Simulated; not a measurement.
# Ta10TeSe19: gaps at several levels of theory, part 2 of 4

Aim: the gap, band edges and levels at named points of Ta10TeSe19.

DFT PBE+D3(BJ), scalar-relativistic, plane waves, PAW.

### 3 A loose first relaxation

input.yaml

```yaml
crystal:
  lattice:
    - [1.74102092, -5.02589449, 6.75913296]
    - [-8.70510461, 3.01553669, 0.0]
    - [-1.74102092, -7.03625228, -6.75913296]
  atoms:
    - { symbol: Ta, position: [0.90011793, 0.60003724, 0.89993172] }
    - { symbol: Ta, position: [0.70011793, 0.80003724, 0.69993172] }
    - { symbol: Ta, position: [0.80011793, 0.20003724, 0.79993172] }
    - { symbol: Ta, position: [0.60011793, 0.40003724, 0.59993172] }
    - { symbol: Ta, position: [0.40011793, 0.60003724, 0.39993172] }
    - { symbol: Ta, position: [0.20011793, 0.80003724, 0.19993172] }
    - { symbol: Ta, position: [0.50011793, 3.724e-05, 0.49993172] }
    - { symbol: Ta, position: [0.30011793, 0.20003724, 0.29993172] }
    - { symbol: Ta, position: [0.10011793, 0.40003724, 0.09993172] }
    - { symbol: Ta, position: [0.00011793, 3.724e-05, 0.99993172] }
    - { symbol: Te, position: [0.37710708, 0.75066539, 0.62378011] }
    - { symbol: Se, position: [0.17710708, 0.95066539, 0.42378011] }
    - { symbol: Se, position: [0.27710708, 0.35066539, 0.52378011] }
    - { symbol: Se, position: [0.07710708, 0.55066539, 0.32378011] }
    - { symbol: Se, position: [0.87710708, 0.75066539, 0.12378011] }
    - { symbol: Se, position: [0.67710708, 0.95066539, 0.92378011] }
    - { symbol: Se, position: [0.97710708, 0.15066539, 0.22378011] }
    - { symbol: Se, position: [0.77710708, 0.35066539, 0.02378011] }
    - { symbol: Se, position: [0.57710708, 0.55066539, 0.82378011] }
    - { symbol: Se, position: [0.47710708, 0.15066539, 0.72378011] }
    - { symbol: Se, position: [0.69007499, 0.84949736, 0.44258817] }
    - { symbol: Se, position: [0.49007499, 0.04949736, 0.24258817] }
    - { symbol: Se, position: [0.59007499, 0.44949736, 0.34258817] }
    - { symbol: Se, position: [0.39007499, 0.64949736, 0.14258817] }
    - { symbol: Se, position: [0.19007499, 0.84949736, 0.94258817] }
    - { symbol: Se, position: [0.99007499, 0.04949736, 0.74258817] }
    - { symbol: Se, position: [0.29007499, 0.24949736, 0.04258817] }
    - { symbol: Se, position: [0.09007499, 0.44949736, 0.84258817] }
    - { symbol: Se, position: [0.89007499, 0.64949736, 0.64258817] }
    - { symbol: Se, position: [0.79007499, 0.24949736, 0.54258817] }
basis:
  ecutwfc: 420
kpoints:
  mp_grid: { grid: [4, 4, 2] }
hamiltonian:
  xc: pbe
  dispersion: d3bj
scf:
  occupations: { method: gaussian, width: 0.1 }
output:
  forces: true
  stress: true
  eigenvalues: true
relax:
  adjacent_minimum: "off"
  f_tol: 0.05
  max_steps: 80
  cell: { stress_tol: 0.5 }
```

On the command line:

```console
> dft run input.yaml --threads 8 --pin off --max-ram 22528MiB --backend cpu --events-out ev --progress --plain --runs-dir out
```

Standard output:

```text
Warning: RAYON_NUM_THREADS=8 ignored (pool sized by the plan → 8); use --threads N
Engine: dft, aarch64-unknown-linux-gnu
Pseudopotentials: kind: paw
Pseudopotential: Ta, paw, valence charge 13, recommended cutoff 420 eV (normal), Ta.paw
Pseudopotential: Te, paw, valence charge 16, recommended cutoff 420 eV (normal), Te.paw
Pseudopotential: Se, paw, valence charge 16, recommended cutoff 420 eV (normal), Se.paw
Functional definition: PBE
  parameter kappa = 0.804
  parameter beta = 0.06672455060314922
  exchange = pbe_x(kappa = kappa, mu = beta*pi^2/3)
  correlation = pbe_c(beta = beta)
Crystal: 30 atoms, lattice volume = 709.724 Å³
Basis set: ecut = 420 eV, 13885 PW (Γ), exchange–correlation on 120×128×144 points (8 copies of the dense FFT grid, shifted against one another)
Bands: 270, of which v1, the nominal top of the filled ones, is band 225 counted from 1 (224 counted from 0)
Symmetry: 1 space group operations
Space group: P1 (ITA 1), of the structure as read, at distance tolerance 8.9e-5 Å
k-points: 20 of 32 (time reversal used)
Non-local potential: Ta, projectors of the file, l = 0: 3, l = 1: 2, l = 2: 2, l = 3: 1
Non-local potential: Te, projectors of the file, l = 0: 2, l = 1: 2, l = 2: 2, l = 3: 2
Non-local potential: Se, projectors of the file, l = 0: 2, l = 1: 2, l = 2: 3, l = 3: 1
PAW form: soft (Blöchl's): semilocal exchange-correlation on the pseudo side does not see the compensation charge
PAW one-centre angular grid: Ta, 590 points (default); XC on 64 Gauss nodes
PAW one-centre angular grid: Te, 590 points (default); XC on 64 Gauss nodes
PAW one-centre angular grid: Se, 590 points (default); XC on 64 Gauss nodes
Initial density: superposition of atomic densities (neutral atoms: chi_scale 0, normalization atom), corrected by the library's trained network
Initial wavefunctions: pseudopotential atomic-orbital guess
Functional: x = pbe(κ = 0.804, μ = 0.2195149727645171), c = pbe(β = 0.06672455060314922)
SCF iter   1: F=—  HF=-210250.748995 eV  |F-HF|=—  |Δ(HF+E_count)|=         —  Δρ=3.90e-3  dr2=1.79e-1  ethr=1.77e-3  ⟨swp⟩=5.0  Hψ=20948  notcnv=0  defer=178
preconditioner: auto → LDOS  [metal: Δε(μ)=0.013 eV  Ē_g=8.214 eV  σ=0.100 eV  W_gap=0.07  n_scr=190 (ndim 8)  ℏωp=18.2 eV  f_vac=0.101  D(μ)=29.07/eV (n_scr^D=236)  β→1.0]
SCF iter   2: F=—  HF=-210250.795119 eV  |F-HF|=—  |Δ(HF+E_count)|=   4.61e-2  Δρ=1.23e-3  dr2=8.56e-3  ethr=3.98e-5  ⟨swp⟩=2.0  Hψ=7554  notcnv=0  defer=299
SCF iter   3: F=—  HF=-210250.796392 eV  |F-HF|=—  |Δ(HF+E_count)|=   1.27e-3  Δρ=5.55e-4  dr2=7.71e-3  ethr=1.90e-6  ⟨swp⟩=2.0  Hψ=9023  notcnv=0  defer=299
SCF iter   4: F=—  HF=-210250.795322 eV  |F-HF|=—  |Δ(HF+E_count)|=   1.07e-3  Δρ=1.63e-4  dr2=3.07e-4  ethr=1.71e-6  ⟨swp⟩=2.0  Hψ=6019  notcnv=0  defer=299
SCF iter   5: F=—  HF=-210250.795314 eV  |F-HF|=—  |Δ(HF+E_count)|=   8.35e-6  Δρ=5.81e-5  dr2=5.32e-5  ethr=6.83e-8  ⟨swp⟩=2.0  Hψ=7041  notcnv=0  defer=299
SCF iter   6: F=—  HF=-210250.795568 eV  |F-HF|=—  |Δ(HF+E_count)|=   2.54e-4  Δρ=2.31e-5  dr2=1.05e-5  ethr=1.18e-8  ⟨swp⟩=2.0  Hψ=7120  notcnv=0  defer=299
SCF iter   7: F=—  HF=-210250.795567 eV  |F-HF|=—  |Δ(HF+E_count)|=   8.73e-7  Δρ=1.17e-5  dr2=2.38e-6  ethr=2.33e-9  ⟨swp⟩=2.0  Hψ=7120  notcnv=0  defer=299
SCF iter   8: F=—  HF=-210250.795567 eV  |F-HF|=—  |Δ(HF+E_count)|=   1.30e-7  Δρ=4.28e-6  dr2=2.76e-7  ethr=5.30e-10  ⟨swp⟩=2.0  Hψ=7121  notcnv=0  defer=299
SCF iter   9: F=-210250.795567 eV  HF=-210250.795567 eV  |F-HF|=1.08e-8  |Δ(HF+E_count)|=   1.84e-8  Δρ=1.40e-6  dr2=2.10e-8  ethr=2.22e-11  ⟨swp⟩=10.3  Hψ=22293  notcnv=0
SCF 1 converged in 9 iterations: F = -210250.795567 eV  dr2 = 2.10e-8
relax step   1: F+E_penalty+E_count = -210250.79556673 eV  Δ(F+E_penalty+E_count) = +0.000e0 eV  max|allowed force component| = 3.805e0 eV/Å  Δτ_max = 0.0000 Å  P = -1.691 GPa  Ω = 709.724 Å³  (9 SCF iters, dr2 threshold 1.00e-7 eV, accepted)
[... from here on, the SCF cycles and remarks between the steps are left out ...]
relax step   2: F+E_penalty+E_count = -210251.45492747 eV  Δ(F+E_penalty+E_count) = -6.594e-1 eV  max|allowed force component| = 2.563e-1 eV/Å  Δτ_max = 0.1948 Å  P = -1.250 GPa  Ω = 696.519 Å³  energy of the carried Pulay correction = +2.064e-3 eV  (8 SCF iters, dr2 threshold 3.00e-6 eV, accepted)
relax step   3: F+E_penalty+E_count = -210251.87074296 eV  Δ(F+E_penalty+E_count) = -4.158e-1 eV  max|allowed force component| = 2.477e-1 eV/Å  Δτ_max = 0.1200 Å  P = +0.258 GPa  Ω = 646.124 Å³  energy of the carried Pulay correction = +1.031e-2 eV  (7 SCF iters, dr2 threshold 3.00e-6 eV, accepted)
relax step   4: F+E_penalty+E_count = -210251.91552477 eV  Δ(F+E_penalty+E_count) = -4.478e-2 eV  max|allowed force component| = 1.153e-1 eV/Å  Δτ_max = 0.0548 Å  P = +0.045 GPa  Ω = 637.099 Å³  energy of the carried Pulay correction = +1.186e-2 eV  (6 SCF iters, dr2 threshold 3.00e-6 eV, accepted)
relax step   5: F+E_penalty+E_count = -210251.93580503 eV  Δ(F+E_penalty+E_count) = -2.028e-2 eV  max|allowed force component| = 9.202e-2 eV/Å  Δτ_max = 0.0491 Å  P = +0.094 GPa  Ω = 643.766 Å³  energy of the carried Pulay correction = +1.071e-2 eV  (8 SCF iters, dr2 threshold 8.30e-7 eV, accepted)
relax step   6: F+E_penalty+E_count = -210251.93984505 eV  Δ(F+E_penalty+E_count) = -4.040e-3 eV  max|allowed force component| = 6.312e-2 eV/Å  Δτ_max = 0.0142 Å  P = -0.016 GPa  Ω = 643.838 Å³  energy of the carried Pulay correction = +1.070e-2 eV  (6 SCF iters, dr2 threshold 5.29e-7 eV, accepted)
relax step   7: F+E_penalty+E_count = -210251.94167236 eV  Δ(F+E_penalty+E_count) = -1.827e-3 eV  max|allowed force component| = 5.319e-2 eV/Å  Δτ_max = 0.0064 Å  P = -0.003 GPa  Ω = 643.565 Å³  energy of the carried Pulay correction = +1.075e-2 eV  (7 SCF iters, dr2 threshold 2.49e-7 eV, accepted)
relax step   8: F+E_penalty+E_count = -210251.94607599 eV  Δ(F+E_penalty+E_count) = -4.404e-3 eV  max|allowed force component| = 8.291e-2 eV/Å  Δτ_max = 0.0283 Å  P = +0.001 GPa  Ω = 643.375 Å³  energy of the carried Pulay correction = +1.078e-2 eV  (9 SCF iters, dr2 threshold 1.77e-7 eV, accepted)
relax step   9: F+E_penalty+E_count = -210251.94924118 eV  Δ(F+E_penalty+E_count) = -3.165e-3 eV  max|allowed force component| = 5.299e-2 eV/Å  Δτ_max = 0.0152 Å  P = -0.047 GPa  Ω = 643.576 Å³  energy of the carried Pulay correction = +1.075e-2 eV  (8 SCF iters, dr2 threshold 4.30e-7 eV, accepted)
relax step  10: F+E_penalty+E_count = -210251.95244939 eV  Δ(F+E_penalty+E_count) = -3.208e-3 eV  max|allowed force component| = 1.326e-1 eV/Å  Δτ_max = 0.0648 Å  P = -0.035 GPa  Ω = 643.401 Å³  energy of the carried Pulay correction = +1.078e-2 eV  (9 SCF iters, dr2 threshold 1.75e-7 eV, accepted)
relax step  11: F+E_penalty+E_count = -210251.95844104 eV  Δ(F+E_penalty+E_count) = -5.992e-3 eV  max|allowed force component| = 1.227e-1 eV/Å  Δτ_max = 0.0217 Å  P = -0.018 GPa  Ω = 643.408 Å³  energy of the carried Pulay correction = +1.077e-2 eV  (7 SCF iters, dr2 threshold 1.10e-6 eV, accepted)
relax step  12: F+E_penalty+E_count = -210251.96298999 eV  Δ(F+E_penalty+E_count) = -4.549e-3 eV  max|allowed force component| = 4.745e-2 eV/Å  Δτ_max = 0.0225 Å  P = -0.010 GPa  Ω = 643.769 Å³  energy of the carried Pulay correction = +1.071e-2 eV  (7 SCF iters, dr2 threshold 9.42e-7 eV, accepted)
relax step  13: F+E_penalty+E_count = -210251.95523900 eV  Δ(F+E_penalty+E_count) = +7.751e-3 eV  max|allowed force component| = 4.729e-2 eV/Å  Δτ_max = 0.0000 Å  P = -0.020 GPa  Ω = 643.769 Å³  stress off target by 7.25e-2 GPa  SCF on the basis re-selected at this cell (its energy is not comparable with the rows above)  (4 SCF iters)
basis re-selected at this cell: Δ(F+E_penalty+E_count) = +7.751e-3 eV, ΔP = -0.010 GPa vs the last step (what re-selecting the basis moved, of the pressure what is left beyond the Pulay correction that the steps carried, after the strain that the cell walked since its last selection, with what the two solves' SCF thresholds leave and, on support functions, any second-order correction that the steps lacked; it is no measure of the basis error at this ecutwfc). The dense FFT grid was sized anew with the basis: this SCF ran on 60×64×64 points, the steps before it on 60×64×72, so part of this shift can come from that change (see relax.cell in the input reference). This SCF's stress stands 7.25e-2 GPa from its target on what of the cell is left free (relax.cell.stress_tol is 5.00e-1 GPa) and its largest allowed force component is 4.73e-2 eV/Å (relax.f_tol is 5.00e-2 eV/Å): within both
SCF converged after 4 iterations
Free energy (F): -210251.955239 eV
Harris-Foulkes:  -210251.955239 eV  (|F-HF|=2.39e-8)
Internal energy: -210251.859667 eV  (E = F + TS)
E sigma→0 (E₀):  -210251.907453 eV
Entropy (-TS):   -0.095572 eV (-3.186 meV/atom)
Fermi energy:    11.770291 eV
--- Per-component energies (eV) ---
  E_band       = -8343.182289
  E_kinetic    = 6111.344672
  E_local      = -52899.828485  (includes V_loc(G=0)·N_el)
  E_nonlocal   = -11486.001025
  E_hartree    = 25654.089550
  E_xc         = -4301.868718
  E_vxc        = -4027.736337  (∫ρ·V_xc dr)
  E_paw        = -124942.387236  (= ΣΔE_a)
  E_vpaw       = 2650.879751  (= ΣTr[D̂ρ^β])
  E_aug_tail   = -0.009618  (compensation charges beyond the density's cutoff)
  E_ewald      = -48373.352624
  E_disp       = -13.846181  (pairwise vdW)
  E_smearing   = -0.095572  (= −TS)
  E_closure    = -0.000000  (closes the sum)
  Σ components = -210251.955239   (vs F -210251.955239, Δ=0.00e0)
--- Forces (eV/Å), atoms counted from 1 ---
  atom   1  Ta    -0.01368235     0.01844836    -0.02211392
  atom   2  Ta    -0.01786010    -0.00887226    -0.01312035
  atom   3  Ta    -0.00676565     0.04729409     0.00574433
  atom   4  Ta     0.03321377     0.00773696     0.01390048
  atom   5  Ta    -0.01535991     0.00714443    -0.02543969
  atom   6  Ta     0.02552535     0.01177494     0.00866387
  atom   7  Ta    -0.00809513     0.02658589     0.00344427
  atom   8  Ta     0.00942424    -0.03469280     0.00792143
  atom   9  Ta     0.00757735     0.03817514     0.00278881
  atom  10  Ta     0.02763814     0.02714920    -0.00790708
  atom  11  Te     0.01929844    -0.00447198    -0.00911962
  atom  12  Se    -0.00763177    -0.01200599     0.00060699
  atom  13  Se    -0.00698656     0.01080961    -0.00181700
  atom  14  Se    -0.00115546    -0.01036985     0.00148994
  atom  15  Se     0.00282890    -0.01300062     0.00510800
  atom  16  Se     0.01301514     0.00367195     0.01043305
  atom  17  Se    -0.01594867    -0.00334539    -0.01699048
  atom  18  Se    -0.01179188    -0.00997776    -0.01021514
  atom  19  Se     0.00044568    -0.00532275    -0.00445286
  atom  20  Se    -0.00259028    -0.00460093    -0.00409158
  atom  21  Se     0.01808717     0.01826974     0.00927526
  atom  22  Se    -0.00466374    -0.02638682    -0.00661030
  atom  23  Se    -0.02150057    -0.00428781     0.00079767
  atom  24  Se    -0.00992494    -0.01829446     0.00232933
  atom  25  Se    -0.00013915    -0.02125412     0.00724559
  atom  26  Se     0.00102361    -0.01376755    -0.01437777
  atom  27  Se    -0.01558107    -0.00007027     0.02014340
  atom  28  Se     0.00001789    -0.01592916     0.01533694
  atom  29  Se     0.01713449     0.00173901     0.01776919
  atom  30  Se    -0.01556894    -0.01214199     0.00325780
  max |Σ_I F_I| component: 1.60e-5 eV/Å
--- Stress (GPa, compression-positive) ---
       -0.011797       0.006573       0.011550
        0.006573      -0.062437       0.029577
        0.011550       0.029577       0.015382
  P = ⅓ Tr σ = -0.0196 GPa (-0.196 kbar)
--- Band table (eV; the first three rows and the last of 20) ---
  k-point 0: bands = ["-56.3429", "-56.3196", "-56.2902", "-56.2811", "-56.2579", "-56.2101", "-56.2000", "-56.1150", "-56.1052", "-56.0738", "-35.5092", "-35.5034", "-35.5002", "-35.5001", "-35.4983", "-35.4980", "-35.4973", "-35.4962", "-35.4946", "-35.4928", "-35.4924", "-35.4907", "-35.4905", "-35.4897", "-35.4881", "-35.4873", "-35.4863", "-35.4862", "-35.4854", "-35.4849", "-35.4838", "-35.4822", "-35.4805", "-35.4803", "-35.4799", "-35.4794", "-35.4793", "-35.4786", "-35.4773", "-35.4764", "-35.4760", "-35.4751", "-35.4748", "-35.4739", "-35.4737", "-35.4731", "-35.4724", "-35.4722", "-35.4711", "-35.4708", "-35.4704", "-35.4702", "-35.4685", "-35.4683", "-35.4670", "-35.4665", "-35.4662", "-35.4660", "-35.4638", "-35.4628", "-35.4621", "-35.4616", "-35.4606", "-35.4596", "-35.4594", "-35.4594", "-35.4583", "-35.4566", "-35.4552", "-35.4551", "-35.4547", "-35.4531", "-35.4526", "-35.4522", "-35.4508", "-35.4497", "-35.4496", "-35.4483", "-35.4463", "-35.4442", "-35.4438", "-35.4419", "-35.4381", "-35.4372", "-35.4370", "-35.4367", "-35.4366", "-35.4352", "-35.4332", "-35.4327", "-35.4322", "-35.4316", "-35.4310", "-35.4306", "-35.4278", "-35.4254", "-35.4229", "-35.4208", "-35.4206", "-35.4154", "-35.4153", "-35.4123", "-35.4120", "-35.4085", "-35.4036", "-24.5925", "-24.5820", "-24.5691", "-24.5553", "-24.5440", "-22.9415", "-22.9232", "-22.9149", "-22.9010", "-22.8720", "-22.8336", "-22.8197", "-22.8163", "-22.8072", "-22.8010", "-22.7900", "-22.7813", "-22.7760", "-22.7683", "-22.7648", "-22.7558", "-22.7321", "-22.7271", "-22.7203", "-22.6973", "-22.6953", "-22.6743", "-22.6643", "-22.6070", "-22.6046", "-22.5900", "-22.5842", "-22.5599", "-22.5530", "-22.5497", "-2.5861", "-1.5578", "-1.5091", "-1.2925", "-1.2542", "-1.0560", "-1.0403", "-1.0221", "-0.9654", "-0.9430", "-0.8667", "-0.8100", "-0.7681", "-0.7039", "-0.6579", "-0.6255", "-0.5132", "-0.4312", "-0.3844", "0.9364", "5.4490", "5.9063", "6.4185", "6.4325", "6.7411", "6.7951", "6.9703", "7.0448", "7.1223", "7.1301", "7.2095", "7.3138", "7.3745", "7.4166", "7.4277", "7.5313", "7.5510", "7.7896", "7.8046", "7.9044", "7.9295", "7.9661", "8.1446", "8.1801", "8.2720", "8.3539", "8.5269", "8.5957", "8.8612", "8.8976", "9.0225", "9.0343", "9.1035", "9.1345", "9.2076", "9.2414", "9.2830", "9.3788", "9.3815", "9.6664", "9.7113", "9.8660", "9.9006", "9.9190", "10.0469", "10.1199", "10.1466", "10.1970", "10.2509", "10.2524", "10.3301", "10.4023", "10.4665", "10.5188", "10.5780", "10.6342", "10.9063", "11.0162", "11.1013", "11.3074", "11.4629", "11.4831", "11.6286", "11.6888", "11.7419", "11.7960", "11.9137", "11.9813", "12.0370", "12.1124", "14.0723", "14.0765", "14.2626", "14.3499", "14.4444", "14.5196", "14.6442", "14.6652", "14.7600", "14.7970", "14.8707", "14.9158", "14.9617", "15.0015", "15.0581", "15.0760", "15.1328", "15.1686", "15.1908", "15.2575", "15.2906", "15.3237", "15.3476", "15.4310", "15.4336", "15.4489", "15.5506", "15.6193", "15.6653", "15.6901", "15.9124", "16.1794", "16.2336", "16.3813", "16.4199", "16.5380", "16.5972", "16.6049", "16.6384", "16.7272"]
[... 3 lines left out ...]
--- Relaxed structure (12 steps of the walk, 12 accepted, 1 SCFs on fresh bases) ---
  F+E_penalty+E_count = -210251.95523900 eV   max|allowed force component| = 4.729e-2 eV/Å   (the final SCF, on the basis selected at the relaxed cell)
  cell:  # Å, volume = 643.7689 Å³
    - [1.7233137590130516, -4.978237172728376, 6.3521267710397264]
    - [-8.589091603420773, 2.970275042609766, -0.01947087872589822]
    - [-1.714467548753646, -6.877326198154312, -6.285843805860411]
  atoms:
    - { symbol: Ta, position: [0.8976558908892536, 0.5998761036655552, 0.8996927233695441] }
    - { symbol: Ta, position: [0.6941463354360801, 0.8011574908916612, 0.6918868524363925] }
    - { symbol: Ta, position: [0.7923746436884218, 0.19196901070777325, 0.7929858285038247] }
    - { symbol: Ta, position: [0.5966960684810104, 0.4041039997008247, 0.5961275214251236] }
    - { symbol: Ta, position: [0.4041273743968543, 0.5972056456858794, 0.39896608121698235] }
    - { symbol: Ta, position: [0.20860549056087366, 0.799823040685948, 0.20662145556882844] }
    - { symbol: Ta, position: [0.504290452413476, -0.0011116595274582124, 0.5002261335747052] }
    - { symbol: Ta, position: [0.305659921633865, 0.20438949628100014, 0.3021262182750919] }
    - { symbol: Ta, position: [0.10615523256008344, 0.40137226447855967, 0.1049887143870155] }
    - { symbol: Ta, position: [0.0017589812814903238, 0.003952252000912065, 1.00044105091185] }
    - { symbol: Te, position: [0.3380873597849854, 0.7382681920667795, 0.6463746608458305] }
    - { symbol: Se, position: [0.16839072243173722, 0.9502458749623826, 0.4307452020993138] }
    - { symbol: Se, position: [0.2632806740500516, 0.34553864061347267, 0.5320640922858249] }
    - { symbol: Se, position: [0.06669462900841297, 0.5456997700553987, 0.3322536867858473] }
    - { symbol: Se, position: [0.8726538357600647, 0.7487381585900545, 0.13292997686005315] }
    - { symbol: Se, position: [0.6693121948681047, 0.9463835729539989, 0.9326498519766475] }
    - { symbol: Se, position: [0.9690368477556321, 0.1464328565644724, 0.2329818564401766] }
    - { symbol: Se, position: [0.7711497550103315, 0.3452512518858884, 0.029815655719227174] }
    - { symbol: Se, position: [0.567955100695237, 0.5471323527965137, 0.8317437099933701] }
    - { symbol: Se, position: [0.4655818818542934, 0.1502687954352942, 0.729540182940918] }
    - { symbol: Se, position: [0.7024042883227829, 0.8542936905278111, 0.4303839798952118] }
    - { symbol: Se, position: [0.5029748936373243, 0.05599187228478883, 0.23359181537433055] }
    - { symbol: Se, position: [0.6059358581446076, 0.45594407431004386, 0.3305610666813509] }
    - { symbol: Se, position: [0.40454110908833385, 0.6537831548824515, 0.13264789481633776] }
    - { symbol: Se, position: [0.19883361653120035, 0.8526722970709274, 0.9386005296353598] }
    - { symbol: Se, position: [0.9997276952981446, 0.05120760767502722, 0.7336349787342724] }
    - { symbol: Se, position: [0.3027390646327704, 0.2528897238509725, 0.034117918220963786] }
    - { symbol: Se, position: [0.09469802883363859, 0.4486565190289734, 0.8371547744440777] }
    - { symbol: Se, position: [0.8981142865981396, 0.6542161691346792, 0.6351790133558011] }
    - { symbol: Se, position: [0.7994177663527965, 0.2556476807394131, 0.5319665732257259] }
```

Wall time 21 min (8 threads of Arm Neoverse V1, shared host); peak memory 7.9 GiB.

Step by step:

| step | E - E(step 1) (eV/cell) | largest force component (eV/Å) | pressure (GPa) | volume (Å³) |
| --- | --- | --- | --- | --- |
| 1 | 0.0000 | 3.8050 | -1.69 | 709.72 |
| 2 | -0.6594 | 0.2563 | -1.25 | 696.52 |
| 3 | -1.0752 | 0.2477 | 0.26 | 646.12 |
| 4 | -1.1200 | 0.1153 | 0.05 | 637.10 |
| 5 | -1.1402 | 0.0920 | 0.09 | 643.77 |
| 6 | -1.1443 | 0.0631 | -0.02 | 643.84 |
| 7 | -1.1461 | 0.0532 | 0.00 | 643.56 |
| 8 | -1.1505 | 0.0829 | 0.00 | 643.38 |
| 9 | -1.1537 | 0.0530 | -0.05 | 643.58 |
| 10 | -1.1569 | 0.1326 | -0.03 | 643.40 |
| 11 | -1.1629 | 0.1227 | -0.02 | 643.41 |
| 12 | -1.1674 | 0.0474 | -0.01 | 643.77 |
| 13 | -1.1597 | 0.0473 | -0.02 | 643.77 |

Step 1 is the start. Step 13 repeats the geometry before it on a plane-wave basis chosen anew for that cell, so its energy need not be comparable with the rows above.

|  | before | after | change |
| --- | --- | --- | --- |
| a (Å) | 8.601 | 8.252 | -4.1 % |
| b (Å) | 9.213 | 9.088 | -1.4 % |
| c (Å) | 9.911 | 9.474 | -4.4 % |
| α (°) | 93.81 | 93.72 | -0.1 % |
| β (°) | 99.01 | 96.35 | -2.7 % |
| γ (°) | 112.49 | 113.34 | +0.8 % |
| volume (Å³/atom) | 23.66 | 21.46 | -9.3 % |
| shortest distance (Å) | 2.613 | 2.558 | -2.1 % |
| space group (0.01 Å) | P1 | P1 | same |

(Continued in part 3 of 4.)
